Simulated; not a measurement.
# B3W: one candidate structure, part 2 of 4

Aim: relax B3W from this start, A15 type (Pm-3n, No. 223), and see where it ends.

DFT PBE, scalar-relativistic, plane waves, PAW.

## (4) Relaxing cell and atoms

The input, input.yaml:

```yaml
crystal:
  lattice:
    - [4.1658009303, 0.0, 0.0]
    - [0.0, 4.1658009303, 0.0]
    - [0.0, 0.0, 4.1658009303]
  atoms:
    - { symbol: B, position: [0.0, 0.5, 0.25] }
    - { symbol: B, position: [0.0, 0.5, 0.75] }
    - { symbol: B, position: [0.25, 0.0, 0.5] }
    - { symbol: B, position: [0.75, 0.0, 0.5] }
    - { symbol: B, position: [0.5, 0.75, 0.0] }
    - { symbol: B, position: [0.5, 0.25, 0.0] }
    - { symbol: W, position: [0.0, 0.0, 0.0] }
    - { symbol: W, position: [0.5, 0.5, 0.5] }
basis:
  ecutwfc: 420
kpoints:
  mp_grid: { grid: [10, 10, 10] }
hamiltonian:
  xc: pbe
scf:
  occupations: { method: gaussian, width: 0.1 }
output:
  forces: true
  stress: true
  eigenvalues: true
relax:
  adjacent_minimum: "off"
  f_tol: 0.01
  max_steps: 80
  cell: { stress_tol: 0.05 }
```

Run with:

```bash
$ dft run input.yaml --threads 1 --pin off --max-ram 2560MiB --backend cpu --events-out ev --progress --plain --runs-dir out
```

What it wrote:

```text
Warning: RAYON_NUM_THREADS=1 ignored (pool sized by the plan → 1); use --threads N
Engine: dft, x86_64-unknown-linux-gnu
Pseudopotentials: kind: paw
Pseudopotential: B, paw, valence charge 3, recommended cutoff 420 eV (normal), B.paw
Pseudopotential: W, paw, valence charge 14, recommended cutoff 420 eV (normal), W.paw
Functional definition: PBE
  parameter kappa = 0.804
  parameter beta = 0.06672455060314922
  exchange = pbe_x(kappa = kappa, mu = beta*pi^2/3)
  correlation = pbe_c(beta = beta)
Crystal: 8 atoms, lattice volume = 72.293 Å³
Basis set: ecut = 420 eV, 1365 PW (Γ), exchange–correlation on 60×60×60 points (8 copies of the dense FFT grid, shifted against one another)
Bands: 31, of which v1, the nominal top of the filled ones, is band 23 counted from 1 (22 counted from 0)
Symmetry: 48 space group operations
Space group: Pm-3n (ITA 223), of the structure as read, at distance tolerance 4.2e-5 Å
k-points: 56 of 1000
Non-local potential: B, projectors of the file, l = 0: 2, l = 1: 2, l = 2: 1
Non-local potential: W, projectors of the file, l = 0: 3, l = 1: 2, l = 2: 2, l = 3: 1
PAW form: soft (Blöchl's): semilocal exchange-correlation on the pseudo side does not see the compensation charge
PAW one-centre angular grid: B, 110 points (default); XC on 64 Gauss nodes
PAW one-centre angular grid: W, 590 points (default); XC on 64 Gauss nodes
Initial density: superposition of atomic densities (neutral atoms: chi_scale 0, normalization atom), corrected by the library's trained network
Initial wavefunctions: pseudopotential atomic-orbital guess
Functional: x = pbe(κ = 0.804, μ = 0.2195149727645171), c = pbe(β = 0.06672455060314922)
SCF iter   1: F=—  HF=-21698.271488 eV  |F-HF|=—  |Δ(HF+E_count)|=         —  Δρ=7.82e-3  dr2=2.45e-2  ethr=1.77e-3  ⟨swp⟩=5.1  Hψ=7498  notcnv=0  defer=7
preconditioner: auto → Kerker (q_TF=auto, 2.530 Å⁻¹)  [metal: Δε(μ)=0.024 eV  Ē_g=7.973 eV  σ=0.100 eV  W_gap=0.14  n_scr=18 (ndim 8)  ℏωp=23.9 eV  f_vac=0.000  D(μ)=5.14/eV (n_scr^D=56)]
SCF iter   2: F=—  HF=-21698.269742 eV  |F-HF|=—  |Δ(HF+E_count)|=   1.75e-3  Δρ=4.56e-3  dr2=7.94e-3  ethr=5.33e-5  ⟨swp⟩=1.0  Hψ=2184  notcnv=0  defer=7
SCF iter   3: F=—  HF=-21698.268993 eV  |F-HF|=—  |Δ(HF+E_count)|=   7.50e-4  Δρ=4.45e-4  dr2=8.83e-5  ethr=1.73e-5  ⟨swp⟩=2.2  Hψ=2517  notcnv=0  defer=7
SCF iter   4: F=—  HF=-21698.268969 eV  |F-HF|=—  |Δ(HF+E_count)|=   2.36e-5  Δρ=6.49e-5  dr2=1.41e-6  ethr=1.92e-7  ⟨swp⟩=2.2  Hψ=2462  notcnv=0  defer=7
iter 5 did not close the SCF: its close was put off for the readings that it lacked (scf_convergence_deferred on its scf_iter line)
SCF iter   5: F=-21698.268969 eV  HF=-21698.268969 eV  |F-HF|=1.38e-8  |Δ(HF+E_count)|=   4.71e-7  Δρ=9.50e-6  dr2=5.41e-8  ethr=3.05e-9  ⟨swp⟩=1.9  Hψ=2375  notcnv=0  defer=7
SCF iter   6: F=-21698.268969 eV  HF=-21698.268969 eV  |F-HF|=7.28e-12  |Δ(HF+E_count)|=   2.83e-9  Δρ=1.27e-6  dr2=6.72e-10  ethr=1.18e-10  ⟨swp⟩=6.7  Hψ=6495  notcnv=0
SCF 1 converged in 6 iterations: F = -21698.268969 eV  dr2 = 6.72e-10
relax step   1: F+E_penalty+E_count = -21698.26896943 eV  Δ(F+E_penalty+E_count) = +0.000e0 eV  max|allowed force component| = 2.036e-16 eV/Å  Δτ_max = 0.0000 Å  P = -0.699 GPa  Ω = 72.293 Å³  (6 SCF iters, dr2 threshold 1.00e-7 eV, accepted)
Crystal: 8 atoms, lattice volume = 72.075 Å³
Initial density: handed on by an earlier stage of this run
Initial wavefunctions: those handed on with the density
iter 1 solved again at ethr=9.82e-8 eV; its pass at ethr=3.10e-3 eV (dr2=4.52e-5 eV) is discarded
SCF iter   1: F=—  HF=-21698.269630 eV  |F-HF|=—  |Δ(HF+E_count)|=         —  Δρ=2.42e-4  dr2=4.44e-5  ethr=9.82e-8  ⟨swp⟩=2.0  Hψ=8446  notcnv=0
preconditioner: auto → Kerker (q_TF=auto, 2.532 Å⁻¹)  [metal: Δε(μ)=0.023 eV  Ē_g=7.998 eV  σ=0.100 eV  W_gap=0.13  n_scr=18 (ndim 8)  ℏωp=24.0 eV  f_vac=0.000  D(μ)=5.09/eV (n_scr^D=56)]
SCF iter   2: F=—  HF=-21698.269609 eV  |F-HF|=—  |Δ(HF+E_count)|=   2.10e-5  Δρ=1.35e-4  dr2=1.22e-5  ethr=9.64e-8  ⟨swp⟩=1.1  Hψ=1773  notcnv=0
iter 3 did not close the SCF: its close was put off for the readings that it lacked (scf_convergence_deferred on its scf_iter line)
SCF iter   3: F=-21698.269605 eV  HF=-21698.269605 eV  |F-HF|=8.96e-8  |Δ(HF+E_count)|=   3.53e-6  Δρ=2.11e-5  dr2=2.67e-7  ethr=2.64e-8  ⟨swp⟩=2.3  Hψ=2376  notcnv=0
iter 4 did not close the SCF: its close was put off for the readings that it lacked (scf_convergence_deferred on its scf_iter line)
SCF iter   4: F=-21698.269605 eV  HF=-21698.269605 eV  |F-HF|=1.87e-9  |Δ(HF+E_count)|=   7.19e-8  Δρ=2.73e-6  dr2=4.77e-9  ethr=5.81e-10  ⟨swp⟩=2.3  Hψ=2462  notcnv=0
iter 5 did not close the SCF: its close was put off for the readings that it lacked (scf_convergence_deferred on its scf_iter line)
SCF iter   5: F=-21698.269605 eV  HF=-21698.269605 eV  |F-HF|=1.13e-10  |Δ(HF+E_count)|=  4.07e-10  Δρ=5.00e-7  dr2=2.15e-10  ethr=1.04e-11  ⟨swp⟩=2.4  Hψ=2631  notcnv=0
SCF iter   6: F=-21698.269605 eV  HF=-21698.269605 eV  |F-HF|=7.28e-12  |Δ(HF+E_count)|=  1.46e-11  Δρ=5.35e-8  dr2=1.34e-12  ethr=1.00e-12  ⟨swp⟩=1.0  Hψ=4240  notcnv=0
SCF 2 converged in 6 iterations: F = -21698.269605 eV  dr2 = 1.34e-12
relax step   2: F+E_penalty+E_count = -21698.26960495 eV  Δ(F+E_penalty+E_count) = -6.355e-4 eV  max|allowed force component| = 1.537e-16 eV/Å  Δτ_max = 0.0000 Å  P = +0.121 GPa  Ω = 72.075 Å³  energy of the carried Pulay correction = +2.416e-4 eV  (6 SCF iters, dr2 threshold 8.00e-7 eV, accepted)
Crystal: 8 atoms, lattice volume = 72.107 Å³
iter 1 solved again at ethr=2.11e-9 eV; its pass at ethr=3.10e-3 eV (dr2=9.71e-7 eV) is discarded
SCF iter   1: F=—  HF=-21698.269594 eV  |F-HF|=—  |Δ(HF+E_count)|=         —  Δρ=3.55e-5  dr2=9.59e-7  ethr=2.11e-9  ⟨swp⟩=2.0  Hψ=8438  notcnv=0
preconditioner: auto → Kerker (q_TF=auto, 2.531 Å⁻¹)  [metal: Δε(μ)=0.023 eV  Ē_g=7.995 eV  σ=0.100 eV  W_gap=0.13  n_scr=18 (ndim 8)  ℏωp=24.0 eV  f_vac=0.000  D(μ)=5.10/eV (n_scr^D=56)]
SCF iter   2: F=—  HF=-21698.269581 eV  |F-HF|=—  |Δ(HF+E_count)|=   1.23e-5  Δρ=1.99e-5  dr2=2.68e-7  ethr=2.08e-9  ⟨swp⟩=1.1  Hψ=1760  notcnv=0
iter 3 did not close the SCF: its close was put off for the readings that it lacked (scf_convergence_deferred on its scf_iter line)
SCF iter   3: F=-21698.269581 eV  HF=-21698.269581 eV  |F-HF|=1.70e-9  |Δ(HF+E_count)|=   7.82e-8  Δρ=3.00e-6  dr2=5.28e-9  ethr=5.82e-10  ⟨swp⟩=2.2  Hψ=2335  notcnv=0
iter 4 did not close the SCF: its close was put off for the readings that it lacked (scf_convergence_deferred on its scf_iter line)
SCF iter   4: F=-21698.269581 eV  HF=-21698.269581 eV  |F-HF|=2.55e-11  |Δ(HF+E_count)|=   1.52e-9  Δρ=3.91e-7  dr2=9.89e-11  ethr=1.15e-11  ⟨swp⟩=2.3  Hψ=2462  notcnv=0
iter 5 did not close the SCF: its close was put off for the readings that it lacked (scf_convergence_deferred on its scf_iter line)
SCF iter   5: F=-21698.269581 eV  HF=-21698.269581 eV  |F-HF|=0.00e0  |Δ(HF+E_count)|=  3.64e-12  Δρ=7.27e-8  dr2=3.97e-12  ethr=1.00e-12  ⟨swp⟩=1.0  Hψ=1736  notcnv=0
SCF iter   6: F=-21698.269581 eV  HF=-21698.269581 eV  |F-HF|=7.28e-12  |Δ(HF+E_count)|=  3.64e-12  Δρ=8.92e-9  dr2=4.88e-14  ethr=1.00e-12  ⟨swp⟩=1.0  Hψ=3698  notcnv=0
SCF 3 converged in 6 iterations: F = -21698.269581 eV  dr2 = 4.88e-14
relax step   3: F+E_penalty+E_count = -21698.26958137 eV  Δ(F+E_penalty+E_count) = +2.357e-5 eV  max|allowed force component| = 2.963e-16 eV/Å  Δτ_max = 0.0000 Å  P = -0.000 GPa  Ω = 72.107 Å³  energy of the carried Pulay correction = +2.059e-4 eV  (6 SCF iters, dr2 threshold 3.67e-8 eV, accepted)
Initial wavefunctions: pseudopotential atomic-orbital guess (no wavefunctions were taken with the density)
iter 1 solved again at ethr=2.29e-8 eV; its pass at ethr=3.10e-3 eV (dr2=1.05e-5 eV) is discarded
SCF iter   1: F=—  HF=-21698.269419 eV  |F-HF|=—  |Δ(HF+E_count)|=         —  Δρ=5.69e-6  dr2=2.90e-9  ethr=2.29e-8  ⟨swp⟩=3.1  Hψ=12298  notcnv=0
SCF iter   2: F=—  HF=-21698.269407 eV  |F-HF|=—  |Δ(HF+E_count)|=   1.22e-5  Δρ=2.90e-6  dr2=7.12e-10  ethr=6.30e-12  ⟨swp⟩=3.0  Hψ=3491  notcnv=0
iter 3 did not close the SCF: its close was put off for the readings that it lacked (scf_convergence_deferred on its scf_iter line)
SCF iter   3: F=-21698.269407 eV  HF=-21698.269407 eV  |F-HF|=1.46e-11  |Δ(HF+E_count)|=   2.15e-9  Δρ=3.65e-7  dr2=2.52e-11  ethr=1.55e-12  ⟨swp⟩=2.0  Hψ=2579  notcnv=0
iter 4 did not close the SCF: its close was put off for the readings that it lacked (scf_convergence_deferred on its scf_iter line)
SCF iter   4: F=-21698.269407 eV  HF=-21698.269407 eV  |F-HF|=3.64e-12  |Δ(HF+E_count)|=  2.55e-11  Δρ=1.15e-7  dr2=4.53e-12  ethr=1.00e-12  ⟨swp⟩=1.0  Hψ=1736  notcnv=0
iter 5 did not close the SCF: its close was put off for the readings that it lacked (scf_convergence_deferred on its scf_iter line)
SCF iter   5: F=-21698.269407 eV  HF=-21698.269407 eV  |F-HF|=7.28e-12  |Δ(HF+E_count)|=  3.64e-12  Δρ=1.90e-8  dr2=1.32e-13  ethr=1.00e-12  ⟨swp⟩=1.0  Hψ=1736  notcnv=0
iter 6 did not close the SCF: its close was put off for the readings that it lacked (scf_convergence_deferred on its scf_iter line)
SCF iter   6: F=-21698.269407 eV  HF=-21698.269407 eV  |F-HF|=0.00e0  |Δ(HF+E_count)|=  3.64e-12  Δρ=2.77e-9  dr2=4.66e-15  ethr=1.00e-12  ⟨swp⟩=1.0  Hψ=1736  notcnv=0
SCF iter   7: F=-21698.269407 eV  HF=-21698.269407 eV  |F-HF|=3.64e-12  |Δ(HF+E_count)|=  7.28e-12  Δρ=5.84e-10  dr2=2.76e-16  ethr=1.00e-12  ⟨swp⟩=1.0  Hψ=3696  notcnv=0
SCF 4 converged in 7 iterations: F = -21698.269407 eV  dr2 = 2.76e-16
relax step   4: F+E_penalty+E_count = -21698.26940667 eV  Δ(F+E_penalty+E_count) = +1.747e-4 eV  max|allowed force component| = 3.929e-16 eV/Å  Δτ_max = 0.0000 Å  P = -0.003 GPa  Ω = 72.107 Å³  stress off target by 3.33e-3 GPa  SCF on the basis re-selected at this cell (its energy is not comparable with the rows above)  (7 SCF iters)
basis re-selected at this cell: Δ(F+E_penalty+E_count) = +1.747e-4 eV, ΔP = -0.003 GPa vs the last step (what re-selecting the basis moved, of the pressure what is left beyond the Pulay correction that the steps carried, after the strain that the cell walked since its last selection, with what the two solves' SCF thresholds leave and, on support functions, any second-order correction that the steps lacked; it is no measure of the basis error at this ecutwfc). This SCF's stress stands 3.33e-3 GPa from its target on what of the cell is left free (relax.cell.stress_tol is 5.00e-2 GPa) and its largest allowed force component is 3.93e-16 eV/Å (relax.f_tol is 1.00e-2 eV/Å): within both
SCF converged after 7 iterations
Free energy (F): -21698.269407 eV
Harris-Foulkes:  -21698.269407 eV  (|F-HF|=3.64e-12)
Internal energy: -21698.243917 eV  (E = F + TS)
E sigma→0 (E₀):  -21698.256662 eV
Entropy (-TS):   -0.025490 eV (-3.186 meV/atom)
Fermi energy:    16.358559 eV
--- Per-component energies (eV) ---
  E_band       = -161.394553
  E_kinetic    = 1182.027176
  E_local      = -1703.988591  (includes V_loc(G=0)·N_el)
  E_nonlocal   = 72.604825
  E_hartree    = 629.141947
  E_xc         = -724.533114
  E_vxc        = -704.011400  (∫ρ·V_xc dr)
  E_paw        = -17596.456158  (= ΣΔE_a)
  E_vpaw       = -266.310279  (= ΣTr[D̂ρ^β])
  E_aug_tail   = -0.000176  (compensation charges beyond the density's cutoff)
  E_ewald      = -3557.039825
  E_smearing   = -0.025490  (= −TS)
  E_closure    = 0.000000  (closes the sum)
  Σ components = -21698.269407   (vs F -21698.269407, Δ=0.00e0)
--- Forces (eV/Å), atoms counted from 1 ---
  atom   1  B      0.00000000     0.00000000     0.00000000
  atom   2  B     -0.00000000    -0.00000000    -0.00000000
  atom   3  B      0.00000000     0.00000000     0.00000000
  atom   4  B     -0.00000000    -0.00000000    -0.00000000
  atom   5  B     -0.00000000     0.00000000     0.00000000
  atom   6  B      0.00000000    -0.00000000    -0.00000000
  atom   7  W     -0.00000000     0.00000000    -0.00000000
  atom   8  W     -0.00000000     0.00000000     0.00000000
  max |Σ_I F_I| component: 1.14e-16 eV/Å
--- Stress (GPa, compression-positive) ---
       -0.003331       0.000000      -0.000000
        0.000000      -0.003331       0.000000
       -0.000000       0.000000      -0.003331
  P = ⅓ Tr σ = -0.0033 GPa (-0.033 kbar)
--- Band table (eV; the first three rows and the last of 56) ---
  k-point 0: bands = ["-57.3873", "-57.3813", "-21.8229", "-21.8229", "-21.8229", "-21.7402", "-21.7402", "-21.7402", "2.1294", "6.7888", "6.7888", "10.5904", "10.5904", "10.5904", "11.4573", "11.4573", "11.7525", "11.7525", "11.7525", "12.2630", "15.4367", "15.4367", "15.4367", "16.3961", "16.3961", "16.3961", "19.2587", "19.2587", "19.2587", "21.4864", "21.4864"]
  k-point 1: bands = ["-57.3872", "-57.3815", "-21.8224", "-21.8208", "-21.8208", "-21.7437", "-21.7422", "-21.7422", "2.2225", "6.7180", "6.8532", "10.2257", "10.5397", "10.5397", "11.2350", "11.5548", "11.6695", "11.6695", "11.8173", "12.7667", "15.3011", "15.5642", "15.5642", "16.6322", "16.6322", "16.7527", "18.3514", "19.2322", "19.2322", "21.4544", "22.0234"]
  k-point 2: bands = ["-57.3867", "-57.3819", "-21.8204", "-21.8149", "-21.8149", "-21.7535", "-21.7479", "-21.7479", "2.4979", "6.4173", "7.0449", "9.8213", "10.4139", "10.4139", "10.7528", "11.4756", "11.4756", "11.8417", "12.0097", "13.5770", "14.9306", "15.9293", "15.9293", "16.7608", "17.2533", "17.2533", "17.6468", "19.1442", "19.1442", "21.3385", "22.3097"]
  k-point 55: bands = ["-57.3840", "-57.3840", "-21.7954", "-21.7954", "-21.7954", "-21.7954", "-21.7954", "-21.7954", "7.3453", "7.3453", "7.3453", "7.3453", "7.3453", "7.3453", "9.6466", "9.6466", "14.0135", "14.0135", "14.0135", "14.0135", "16.1984", "16.1984", "16.1984", "16.1984", "16.1984", "16.1984", "19.7939", "19.7939", "19.7939", "19.7939", "19.7939"]
--- Relaxed structure (3 steps of the walk, 3 accepted, 1 SCFs on fresh bases) ---
  F+E_penalty+E_count = -21698.26940667 eV   max|allowed force component| = 3.929e-16 eV/Å   (the final SCF, on the basis selected at the relaxed cell)
  cell:  # Å, volume = 72.1072 Å³
    - [4.162230717943405, -3.5308715647099323e-34, -3.209883240645393e-35]
    - [-3.8518598887744713e-34, 4.162230717943405, -1.6049416203226965e-35]
    - [0.0, -1.6049416203226965e-35, 4.162230717943405]
  atoms:
    - { symbol: B, position: [-6.07395988340658e-35, 0.49999999999999994, 0.24999999999999997] }
    - { symbol: B, position: [-2.991831577852399e-35, 0.49999999999999994, 0.7499999999999999] }
    - { symbol: B, position: [0.24999999999999997, 3.3469987068127444e-35, 0.49999999999999994] }
    - { symbol: B, position: [0.7499999999999999, 7.19965908875547e-35, 0.49999999999999994] }
    - { symbol: B, position: [0.49999999999999994, 0.7499999999999999, -1.6133015349385165e-35] }
    - { symbol: B, position: [0.49999999999999994, 0.24999999999999997, 1.8540928088099368e-35] }
    - { symbol: W, position: [-2.221299501463854e-35, -1.2761937515185282e-35, 5.056616751299829e-36] }
    - { symbol: W, position: [0.49999999999999994, 0.49999999999999994, 0.49999999999999994] }
```

Wall time 15 s (1 thread of Intel Xeon 6975P-C (Granite Rapids), shared host); peak memory 0.45 GiB.

The steps of the relaxation:

```
step  E - E(step 1) (eV/cell)  largest force component (eV/Å)  pressure (GPa)  volume (Å³)
   1                   0.0000                          0.0000           -0.70        72.29
   2                  -0.0006                          0.0000            0.12        72.08
   3                  -0.0006                          0.0000            0.00        72.11
   4                  -0.0004                          0.0000            0.00        72.11
```

Step 1 is the start. Step 4 repeats the geometry before it on a plane-wave basis chosen anew for that cell, so its energy need not be comparable with the rows above.

|  | before | after | change |
| --- | --- | --- | --- |
| a (Å) | 4.166 | 4.162 | -0.1 % |
| b (Å) | 4.166 | 4.162 | -0.1 % |
| c (Å) | 4.166 | 4.162 | -0.1 % |
| volume (Å³/atom) | 9.04 | 9.01 | -0.3 % |
| shortest distance (Å) | 2.083 | 2.081 | -0.1 % |
| space group (0.01 Å) | Pm-3n | Pm-3n | same |

Forces and stress were held to the start's 48 operations: a distortion of lower symmetry was not tested.

## (5) Changing settings: ecutwfc 350 eV, occupations.width 0.2, scf.algorithm direct_min

The input, input.yaml:

```yaml
crystal:
  lattice:
    - [4.1622307179, 0.0, 0.0]
    - [0.0, 4.1622307179, 0.0]
    - [0.0, 0.0, 4.1622307179]
  atoms:
    - { symbol: B, position: [0.0, 0.5, 0.25] }
    - { symbol: B, position: [0.0, 0.5, 0.75] }
    - { symbol: B, position: [0.25, 0.0, 0.5] }
    - { symbol: B, position: [0.75, 0.0, 0.5] }
    - { symbol: B, position: [0.5, 0.75, 0.0] }
    - { symbol: B, position: [0.5, 0.25, 0.0] }
    - { symbol: W, position: [0.0, 0.0, 0.0] }
    - { symbol: W, position: [0.5, 0.5, 0.5] }
basis:
  ecutwfc: "350 eV"
kpoints:
  mp_grid: { grid: [10, 10, 10] }
hamiltonian:
  xc: pbe
scf:
  occupations: { method: gaussian, width: 0.2 }
  algorithm: direct_min
output:
  forces: true
  eigenvalues: true
  stress: true
```

Run with:

```bash
$ dft run input.yaml --threads 1 --pin off --max-ram 2560MiB --backend cpu --events-out ev --progress --plain --runs-dir out
```

What it wrote, shortened:

```text
Warning: basis.ecutwfc = 350 eV is below the records' recommended 420 eV, and the density's cutoff is lower with it unless basis.ecutrho_ratio is high enough to keep the records' density cutoff: compare with a run at a higher cutoff
Warning: RAYON_NUM_THREADS=1 ignored (pool sized by the plan → 1); use --threads N
[...]
[... 4 set-up lines as earlier in the session ...]
[...]
  atom   2  B      0.00000000     0.00000000    -0.00000000
  atom   3  B      0.00000000    -0.00000000     0.00000000
  atom   4  B      0.00000000     0.00000000     0.00000000
  atom   5  B      0.00000000     0.00000000     0.00000000
  atom   6  B     -0.00000000    -0.00000000     0.00000000
  atom   7  W      0.00000000    -0.00000000    -0.00000000
  atom   8  W      0.00000000     0.00000000     0.00000000
[...]
--- Stress (GPa, compression-positive) ---
        0.330311       0.000000       0.000000
        0.000000       0.330311       0.000000
        0.000000       0.000000       0.330311
  P = ⅓ Tr σ = 0.3303 GPa (3.303 kbar)
--- Band table (eV; the first three rows and the last of 56) ---
[...]
```

It took 8.4 s on 1 thread of Intel Xeon 6975P-C (Granite Rapids), shared host; peak memory 0.53 GiB.

| run | ending | energy change | pressure (GPa) | gap (eV) | force (eV/Å) | cycles | time |
| --- | --- | --- | --- | --- | --- | --- | --- |
| step 4 | converged | 0 | 0.0 | 0.00 | 0.00 | - | 15 s |
| variant | converged | +8.3 meV/atom (σ→0) | 0.3 | 0.00 | 0.00 | 5 | 8.4 s |

Changing the cutoff, smearing and solver moves the energy by +8.3 meV/atom (σ→0 values), and the pressure goes from 0.0 to 0.3 GPa. More than one kind of setting changed, and this run alone doesn't tell their shares apart. The log warns that the cutoff is under what these potentials recommend, so the shift holds truncation error. The variant is not converged in its settings.

## (6) Reference for the rattle test

The input, input.yaml:

```yaml
crystal:
  lattice:
    - [4.1622307179, 0.0, 0.0]
    - [0.0, 4.1622307179, 0.0]
    - [0.0, 0.0, 4.1622307179]
  atoms:
    - { symbol: B, position: [1.0, 0.5, 0.25] }
    - { symbol: B, position: [1.0, 0.5, 0.75] }
    - { symbol: B, position: [0.25, 0.0, 0.5] }
    - { symbol: B, position: [0.75, 0.0, 0.5] }
    - { symbol: B, position: [0.5, 0.75, 1.0] }
    - { symbol: B, position: [0.5, 0.25, 0.0] }
    - { symbol: W, position: [0.0, 0.0, 0.0] }
    - { symbol: W, position: [0.5, 0.5, 0.5] }
basis:
  ecutwfc: 420
kpoints:
  mp_grid: { grid: [6, 6, 6] }
hamiltonian:
  xc: pbe
scf:
  occupations: { method: gaussian, width: 0.1 }
output:
  forces: true
  stress: true
  eigenvalues: true
```

Run with:

```bash
$ dft run input.yaml --threads 1 --pin off --max-ram 2560MiB --backend cpu --events-out ev --progress --plain --runs-dir out
```

What it wrote, shortened:

```text
Warning: RAYON_NUM_THREADS=1 ignored (pool sized by the plan → 1); use --threads N
[...]
[... 4 set-up lines as earlier in the session ...]
[...]
Crystal: 8 atoms, lattice volume = 72.107 Å³
[...]
  atom   5  B      0.00000000    -0.00000000     0.00000000
  atom   6  B     -0.00000000    -0.00000000     0.00000000
  atom   7  W      0.00000000    -0.00000000     0.00000000
  atom   8  W      0.00000000    -0.00000000     0.00000000
[...]
--- Stress (GPa, compression-positive) ---
       -0.080367       0.000000       0.000000
        0.000000      -0.080367       0.000000
        0.000000       0.000000      -0.080367
  P = ⅓ Tr σ = -0.0804 GPa (-0.804 kbar)
--- Band table (eV; the first three rows and the last of 20) ---
[...]
```

It took 1.3 s on 1 thread of Intel Xeon 6975P-C (Granite Rapids), shared host; peak memory 0.38 GiB.

(Part 2 of 4 ends here.)
